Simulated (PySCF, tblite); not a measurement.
**C₆H₁₀S: geometry, infrared bands and NMR shifts**

Wanted: the infrared bands and NMR shifts of C₆H₁₀S (`C=C(C)CC(C)=S`), by calculation.

The runs use tblite 0.8.0 and PySCF 2.14.0, with density-fitted response routines of our own; the level of theory stands in each step. All values are computed, except where a source is named. Atoms are numbered from 0 throughout.

## Step 1: The molecule as given

17 atoms, charge 0, multiplicity 1; geometry from: force field or distance geometry start.

Bonds of the start (Å): C0–C1 1.34, C1–C2 1.50, C1–C3 1.51, C3–C4 1.54, C4–C5 1.50, C4–S6 1.68, C0–H7 1.09, C0–H8 1.09, C2–H9 1.09, C2–H10 1.10, C2–H11 1.10, C3–H12 1.09, C3–H13 1.09, C5–H14 1.09, C5–H15 1.11, C5–H16 1.10.

## Step 2: Relaxing the molecule with GFN2-xTB

The job: settings as JSON, then the geometry in Å.

```
{"job": {"kind": "relax", "xc": "GFN2-xTB", "basis": "xTB"}, "charge": 0, "multiplicity": 1}
C     -0.808800     1.781300     0.324000
C     -0.855800     0.524600    -0.139300
C     -1.919400    -0.442500     0.299600
C      0.161600     0.009900    -1.132000
C      1.139500    -0.961100    -0.455300
C      2.061900    -0.423400     0.600100
S      1.180300    -2.583300    -0.891600
H     -0.046300     2.491600     0.011900
H     -1.553700     2.151900     1.028600
H     -1.504100    -1.282300     0.852100
H     -2.463200    -0.828700    -0.580400
H     -2.672400     0.036200     0.948500
H     -0.360500    -0.466500    -1.957600
H      0.755900     0.826300    -1.547300
H      2.905800    -1.086000     0.794600
H      1.506400    -0.284700     1.546200
H      2.466000     0.548800     0.287900
```

Command:

```
$ OMP_NUM_THREADS=1 python probes_run.py task.json out
```

This one command runs all jobs of the session in turn.

The program printed:

```text
step      E/eV     max force
  0    -575.26469    1.988
  1    -575.34764    0.661
  2    -575.36675    0.679
  3    -575.38117    0.304
  4    -575.39275    0.211
  5    -575.39741    0.181
  6    -575.40261    0.133
  7    -575.40482    0.100
  8    -575.40571    0.052
  9    -575.40606    0.050
 10    -575.40644    0.047
 11    -575.40687    0.071
 12    -575.40734    0.063
 13    -575.40784    0.072
 14    -575.40843    0.072
 15    -575.40916    0.065
 16    -575.40996    0.080
 17    -575.41066    0.068
 18    -575.41116    0.055
 19    -575.41151    0.045
 20    -575.41182    0.043
 21    -575.41216    0.046
 22    -575.41254    0.045
 23    -575.41291    0.049
 24    -575.41326    0.051
 25    -575.41362    0.047
 26    -575.41398    0.049
 27    -575.41431    0.050
 28    -575.41460    0.041
 29    -575.41490    0.041
 30    -575.41520    0.039
 31    -575.41545    0.049
 32    -575.41564    0.040
 33    -575.41577    0.026
 34    -575.41588    0.021
 35    -575.41598    0.027
 36    -575.41607    0.025
 37    -575.41618    0.025
 38    -575.41631    0.026
 39    -575.41647    0.031
 40    -575.41662    0.030
 41    -575.41675    0.026
 42    -575.41692    0.034
 43    -575.41714    0.039
 44    -575.41741    0.040
 45    -575.41765    0.034
 46    -575.41786    0.032
 47    -575.41811    0.039
 48    -575.41848    0.052
 49    -575.41900    0.060
 50    -575.41950    0.050
 51    -575.41989    0.054
 52    -575.42011    0.050
 53    -575.42036    0.051
 54    -575.42058    0.031
 55    -575.42081    0.026
 56    -575.42094    0.029
 57    -575.42116    0.032
 58    -575.42133    0.027
 59    -575.42147    0.026
 60    -575.42156    0.019
 61    -575.42163    0.022
 62    -575.42169    0.015
 63    -575.42173    0.014
 64    -575.42176    0.013
 65    -575.42179    0.016
 66    -575.42183    0.017
 67    -575.42187    0.013
 68    -575.42190    0.013
 69    -575.42192    0.010
 70    -575.42194    0.009
```

Step by step: (not every step is listed)

| step | energy from step 0 (eV) | largest force (eV/Å) |
| --- | --- | --- |
| 0 | 0.0000 | 1.9885 |
| 1 | -0.0829 | 0.6613 |
| 2 | -0.1021 | 0.6790 |
| 3 | -0.1165 | 0.3041 |
| 4 | -0.1281 | 0.2114 |
| 5 | -0.1327 | 0.1810 |
| 6 | -0.1379 | 0.1331 |
| 7 | -0.1401 | 0.1005 |
| 8 | -0.1410 | 0.0516 |
| 13 | -0.1431 | 0.0718 |
| 18 | -0.1465 | 0.0549 |
| 23 | -0.1482 | 0.0493 |
| 28 | -0.1499 | 0.0412 |
| 33 | -0.1511 | 0.0262 |
| 38 | -0.1516 | 0.0264 |
| 43 | -0.1525 | 0.0394 |
| 48 | -0.1538 | 0.0523 |
| 53 | -0.1557 | 0.0505 |
| 58 | -0.1566 | 0.0272 |
| 63 | -0.1570 | 0.0136 |
| 65 | -0.1571 | 0.0162 |
| 66 | -0.1571 | 0.0166 |
| 67 | -0.1572 | 0.0133 |
| 68 | -0.1572 | 0.0128 |
| 69 | -0.1572 | 0.0105 |
| 70 | -0.1572 | 0.0094 |

Distances of close pairs at the start and the end, largest changes first:

| bond | before (Å) | after (Å) | change (Å) |
| --- | --- | --- | --- |
| C4–S6 | 1.680 | 1.624 | -0.056 |
| C3–C4 | 1.535 | 1.499 | -0.036 |
| C0–C1 | 1.340 | 1.323 | -0.018 |
| C2–H11 | 1.103 | 1.086 | -0.017 |
| C5–H15 | 1.106 | 1.091 | -0.015 |
| C2–H10 | 1.104 | 1.090 | -0.014 |
| C4–C5 | 1.501 | 1.487 | -0.014 |
| C0–H8 | 1.090 | 1.077 | -0.014 |

The next job starts from the end point, and lists it.

## Step 3: Vibrational analysis with GFN2-xTB

The job: settings as JSON, then the geometry in Å.

```
{"job": {"kind": "ir", "xc": "GFN2-xTB", "basis": "xTB"}, "charge": 0, "multiplicity": 1}
C     -0.786196     1.763328     0.331438
C     -0.838482     0.524789    -0.129580
C     -1.874407    -0.467330     0.295225
C      0.166620    -0.001322    -1.128807
C      1.124116    -0.947288    -0.469310
C      1.988787    -0.384755     0.602281
S      1.188851    -2.515762    -0.886371
H     -0.037254     2.466171     0.006987
H     -1.501230     2.128735     1.048732
H     -1.403090    -1.398621     0.607438
H     -2.533019    -0.698222    -0.541900
H     -2.475832    -0.081380     1.113627
H     -0.354288    -0.521933    -1.934691
H      0.730284     0.834890    -1.550698
H      2.660593    -1.142627     0.996295
H      1.365173     0.000680     1.410223
H      2.572376     0.452677     0.219204
```

The program printed:

```text
mode    cm-1     km/mol
  1     -17.7      2.83
  2      56.1      1.70
  3      81.5      0.44
  4     133.9      0.21
  5     152.3      0.15
  6     294.0      2.66
  7     351.1      0.70
  8     370.8      1.02
  9     429.6      0.25
 10     436.4      5.22
 11     537.2      1.48
 12     690.2      1.35
 13     780.8      0.80
 14     866.5      5.19
 15     895.1     25.94
 16     914.9      8.14
 17     970.0      4.71
 18     975.9      2.40
 19     986.6      1.01
 20    1027.4      1.89
 21    1046.0      2.20
 22    1114.4     28.18
 23    1213.5     80.08
 24    1244.8     17.04
 25    1266.7     19.74
 26    1305.9    125.43
 27    1381.0     26.96
 28    1401.0      9.17
 29    1420.7      6.30
 30    1445.5      1.42
 31    1451.6      6.97
 32    1463.0      3.36
 33    1475.6      5.50
 34    1483.5      5.32
 35    1728.8     36.29
 36    2958.0     15.62
 37    2986.8     11.31
 38    2987.7      9.21
 39    3003.0     20.47
 40    3004.6      7.80
 41    3019.6     22.40
 42    3051.1     26.32
 43    3053.6     14.31
 44    3102.9     22.19
 45    3126.9     44.68
```

The strongest bands and the atoms that carry them (share of the mass-weighted mode):

| cm⁻¹ | km/mol | atoms |
| --- | --- | --- |
| 895 | 25.9 | H8 36 %, H7 34 %, C0 22 % |
| 1114 | 28.2 | H13 35 %, H12 27 % |
| 1214 | 80.1 | C4 58 %, C3 12 %, H14 11 % |
| 1306 | 125.4 | C4 44 %, H12 29 % |
| 1381 | 27.0 | H15 32 %, H16 29 %, H14 20 %, C5 19 % |
| 1729 | 36.3 | C1 55 %, C0 38 % |
| 3051 | 26.3 | H11 93 % |
| 3127 | 44.7 | H8 56 %, H7 34 % |

## Step 4: NMR shieldings: PBE0/pcSseg-1

Settings changed since step 3:

```diff
@@ -1,2 +1,2 @@
-{"job": {"kind": "ir", "xc": "GFN2-xTB", "basis": "xTB"}, "charge": 0, "multiplicity": 1}
+{"job": {"kind": "nmr", "xc": "PBE0", "basis": "pcSseg-1"}, "charge": 0, "multiplicity": 1}
 C     -0.786196     1.763328     0.331438
```

Method: GIAO PBE0/pcSseg-1 NMR shielding, non-relativistic, gas phase.

The program printed:

```text
coarse grid: 14344 points
cycle   1  E = -632.2353062066  dE =  7.656e-01  |g| = 4.475e-01  |ddm| = 3.719e+00
cycle   2  E = -632.1982136102  dE =  3.709e-02  |g| = 6.085e-01  |ddm| = 1.012e+00
cycle   3  E = -632.2847342039  dE = -8.652e-02  |g| = 1.754e-01  |ddm| = 6.952e-01
cycle   4  E = -632.2927772122  dE = -8.043e-03  |g| = 3.799e-02  |ddm| = 2.216e-01
cycle   5  E = -632.2931676439  dE = -3.904e-04  |g| = 8.713e-03  |ddm| = 5.770e-02
cycle   6  E = -632.2931877845  dE = -2.014e-05  |g| = 2.582e-03  |ddm| = 1.330e-02
cycle   7  E = -632.2931889338  dE = -1.149e-06  |g| = 1.197e-03  |ddm| = 2.797e-03
final grid: 132720 points
cycle   8  E = -632.3382477027  dE = -2.980e-05  |g| = 1.089e-02  |ddm| = 3.373e-02
cycle   9  E = -632.3381797933  dE =  6.791e-05  |g| = 1.892e-02  |ddm| = 3.001e-02
cycle  10  E = -632.3382763829  dE = -9.659e-05  |g| = 3.286e-03  |ddm| = 2.283e-02
cycle  11  E = -632.3382791915  dE = -2.809e-06  |g| = 2.996e-04  |ddm| = 3.206e-03
cycle  12  E = -632.3382792087  dE = -1.725e-08  |g| = 1.858e-04  |ddm| = 5.308e-04
cycle  13  E = -632.3382792172  dE = -8.473e-09  |g| = 3.988e-05  |ddm| = 1.837e-04
cycle  14  E = -632.3382792176  dE = -4.295e-10  |g| = 1.100e-05  |ddm| = 6.366e-05
converged SCF energy = -632.3382792176

GIAO shielding tensors (ppm)
atom      isotropic    diamagn.    paramagn.     s11        s22        s33       span
  0 C       66.049     253.453    -187.404    -33.676     89.665    142.157    175.833
  1 C       32.119     263.139    -231.020    -88.522     25.110    159.770    248.292
  2 C      163.353     246.043     -82.690    147.074    157.559    185.424     38.350
  3 C      118.404     248.080    -129.676     92.715    119.919    142.578     49.863
  4 C      -91.802     260.483    -352.286   -262.011   -161.778    148.381    410.392
  5 C      145.134     248.081    -102.947    121.558    132.860    180.984     59.425
  6 S     -549.041    1057.233   -1606.275  -1764.440   -398.442    515.758   2280.198
  7 H       26.368      32.298      -5.930     23.126     25.709     30.268      7.141
  8 H       26.401      31.207      -4.806     23.828     25.299     30.077      6.249
  9 H       29.710      30.352      -0.642     25.053     30.699     33.378      8.324
 10 H       29.929      28.609       1.320     26.306     27.551     35.931      9.625
 11 H       29.996      29.906       0.090     26.023     28.619     35.345      9.323
 12 H       27.768      31.983      -4.215     25.626     27.919     29.759      4.134
 13 H       27.845      32.323      -4.479     26.427     27.076     30.031      3.604
 14 H       28.666      29.493      -0.827     25.037     28.768     32.192      7.155
 15 H       28.349      30.576      -2.227     24.039     30.425     30.583      6.544
 16 H       28.970      29.582      -0.613     25.450     28.681     32.778      7.329
```

Run time: 26 s. Hardware: 1 thread of Arm Neoverse V2, shared host; peak memory 0.79 GiB.

Shifts follow as δ = σ(reference) − σ, with reference shieldings (ppm) from runs at the same level and on the same kind of geometry: 1H TMS 31.72, 13C TMS 186.9, 33S CS2 504. The references are single molecules in the gas phase. Atoms listed in one row are averaged.

| atoms | environment | σ (ppm) | δ (ppm) | δ scaled to CDCl3 |
| --- | --- | --- | --- | --- |
| C4 | thiocarbonyl carbon | -91.8 | 278.7 | 265.7 |
| C1 | fully substituted alkene carbon | 32.1 | 154.8 | 149.2 |
| C0 | terminal =CH2 carbon | 66.0 | 120.9 | 116.1 |
| C3 | allylic sp3 CH2 | 118.4 | 68.5 | 65.0 |
| C5 | methyl carbon | 145.1 | 41.8 | 38.9 |
| C2 | allylic methyl carbon | 163.4 | 23.6 | 21.1 |
| H7 | hydrogen on a terminal =CH2 carbon | 26.37 | 5.35 | 5.15 |
| H8 | hydrogen on a terminal =CH2 carbon | 26.40 | 5.32 | 5.12 |
| H12, H13 | hydrogen on an allylic sp3 CH2 | 27.81 | 3.91 | 3.79 |
| H14, H15, H16 | hydrogen on a methyl carbon | 28.66 | 3.06 | 2.99 |
| H9, H10, H11 | hydrogen on an allylic methyl carbon | 29.88 | 1.84 | 1.84 |
| S6 | thione sulfur | -549 | 1053 | – |

The scaled column applies a straight-line fit of computed shieldings to shifts measured in CDCl3, with any fitted terms for Cl, Br or S neighbours (root-mean-square error 0.16 ppm for H, 1.9 ppm for C).

The run also stored atomic charges by several schemes (e):

| atoms | Mulliken | IAO | Hirshfeld | ESP fit |
| --- | --- | --- | --- | --- |
| C0 | -0.05 | -0.34 | -0.11 | -0.70 |
| C1 | -0.51 | 0.04 | 0.02 | 0.49 |
| C2 | -0.12 | -0.43 | -0.12 | -0.63 |
| C3 | 0.01 | -0.28 | -0.08 | -0.44 |
| C4 | -0.42 | -0.01 | 0.07 | 0.27 |
| C5 | -0.12 | -0.44 | -0.12 | -0.37 |
| S6 | -0.06 | -0.09 | -0.12 | -0.25 |

Mayer bond orders: C0–C1 1.97, C1–C2 1.04, C1–C3 1.02, C3–C4 0.98, C4–C5 1.00, C4–S6 1.90.

Orbitals, density, ELF and potential are computed afterwards from the orbital file.

Frontier orbitals at PBE0/pcSseg-1, with the share of their density that lies nearest to each atom:

| orbital | energy (eV) | lies on |
| --- | --- | --- |
| HOMO | -6.28 | S6 80 % |
| LUMO | -2.00 | C4 40 %; S6 39 % |

ELF in a plane through or near 6 of the atoms.

Values, 10 rows by 14 columns:
```
0.00 0.00 0.00 0.00 0.00 0.00 0.00 0.00 0.00 0.00 0.00 0.00 0.00 0.00
0.00 0.00 0.00 0.00 0.00 0.00 0.00 0.01 0.02 0.00 0.00 0.00 0.00 0.00
0.00 0.00 0.00 0.01 0.05 0.00 0.01 0.86 0.88 0.14 0.19 0.01 0.00 0.00
0.00 0.00 0.03 0.97 1.00 0.38 0.01 0.60 0.55 0.75 0.86 0.11 0.00 0.00
0.00 0.00 0.03 0.68 0.91 0.32 0.03 0.51 0.79 0.62 0.08 0.01 0.00 0.00
0.00 0.00 0.01 0.06 0.64 0.34 0.67 0.62 0.56 0.71 0.12 0.02 0.00 0.00
0.00 0.00 0.20 0.61 0.68 0.87 0.45 0.02 0.27 0.96 0.97 0.25 0.00 0.00
0.00 0.01 0.56 0.93 0.35 0.31 0.74 0.02 0.05 0.81 0.95 0.11 0.00 0.00
0.00 0.00 0.09 0.46 0.70 0.80 0.62 0.02 0.00 0.00 0.00 0.00 0.00 0.00
0.00 0.00 0.00 0.00 0.02 0.05 0.01 0.00 0.00 0.00 0.00 0.00 0.00 0.00
```
The map spans 10.9 Å across and 9.7 Å up, centred on the molecule. Atoms in the plane (x, y in Å): C0 (1.3, 1.5), C1 (1.0, 0.2), C4 (-1.4, -0.7), S6 (-1.9, -2.2), H10 (2.2, -1.6), H16 (-2.3, 1.3).

log10 of the density (e/Å³) in the same plane.

Ten even steps from '0' (-4.0) to '9' (1.6):
```
0000000000000000000000000000
0000000000000000000000000000
0000000000000122221100000000
0000000000011233333221000000
0000012222222345554433210000
0000123444333456666544210000
0001235565433467787654310000
0001345676544467797654310000
0012345676655567776543210000
0012345667665667976543210000
0012344567776667776654321000
0012344567976666677654321000
0012345667766545667765421000
0022456678765444566765321000
0023456789765433445544310000
0012346677665433333333200000
0011334555554321111111000000
0001223444443210000000000000
0000012222222100000000000000
0000011111110000000000000000
```
The map spans 10.9 Å across and 9.7 Å up, centred on the molecule. Atoms in the plane (x, y in Å): C0 (1.3, 1.5), C1 (1.0, 0.2), C4 (-1.4, -0.7), S6 (-1.9, -2.2), H10 (2.2, -1.6), H16 (-2.3, 1.3).

On the surface of density 0.002 e/bohr³ the electrostatic potential runs from -1.11 V near S6 to 1.00 V near H13.

## Step 5: Summary of results

| quantity | value |
| --- | --- |
| strongest single infrared mode (GFN2-xTB) | 1306 cm⁻¹, 125 km/mol |
| zero-point energy (GFN2-xTB) | 88.2 kcal/mol |
| 13C shifts against TMS (PBE0/pcSseg-1) | 278.7, 154.8, 120.9, 68.5, 41.8, 23.6 ppm |
| 1H shifts against TMS (PBE0/pcSseg-1) | 5.35, 5.32, 3.91, 3.06, 1.84 ppm |
| 33S shifts against CS2 (PBE0/pcSseg-1) | 1053 ppm |
| surface potential, least and greatest | -1.11 V and 1.00 V |

Over 70 steps the energy fell by 0.157 eV; of the bonded pairs, C4–S6 changed most, 1.680 to 1.624 Å. The lowest mode is slightly imaginary (18i cm⁻¹), a soft motion within the noise of the Hessian, so the minimum is not strictly shown. The strongest single mode, at 1306 cm⁻¹, moves mainly C4 and H12. GFN2-xTB is a fitted tight-binding method: band positions and strengths are rough. Its intensities can rank the bands wrongly. The most deshielded carbon is C4 (thiocarbonyl carbon), at 278.7 ppm: the small n→π* gap of C=S deshields it strongly. At PBE0/pcSseg-1: The widest tensor belongs to S6: span 2280 ppm, with a paramagnetic part of -1606 ppm. At PBE0/pcSseg-1, counted by nearest atom on the grid, the HOMO lies on S6 80 %, the LUMO on C4 40 %; S6 39 %.
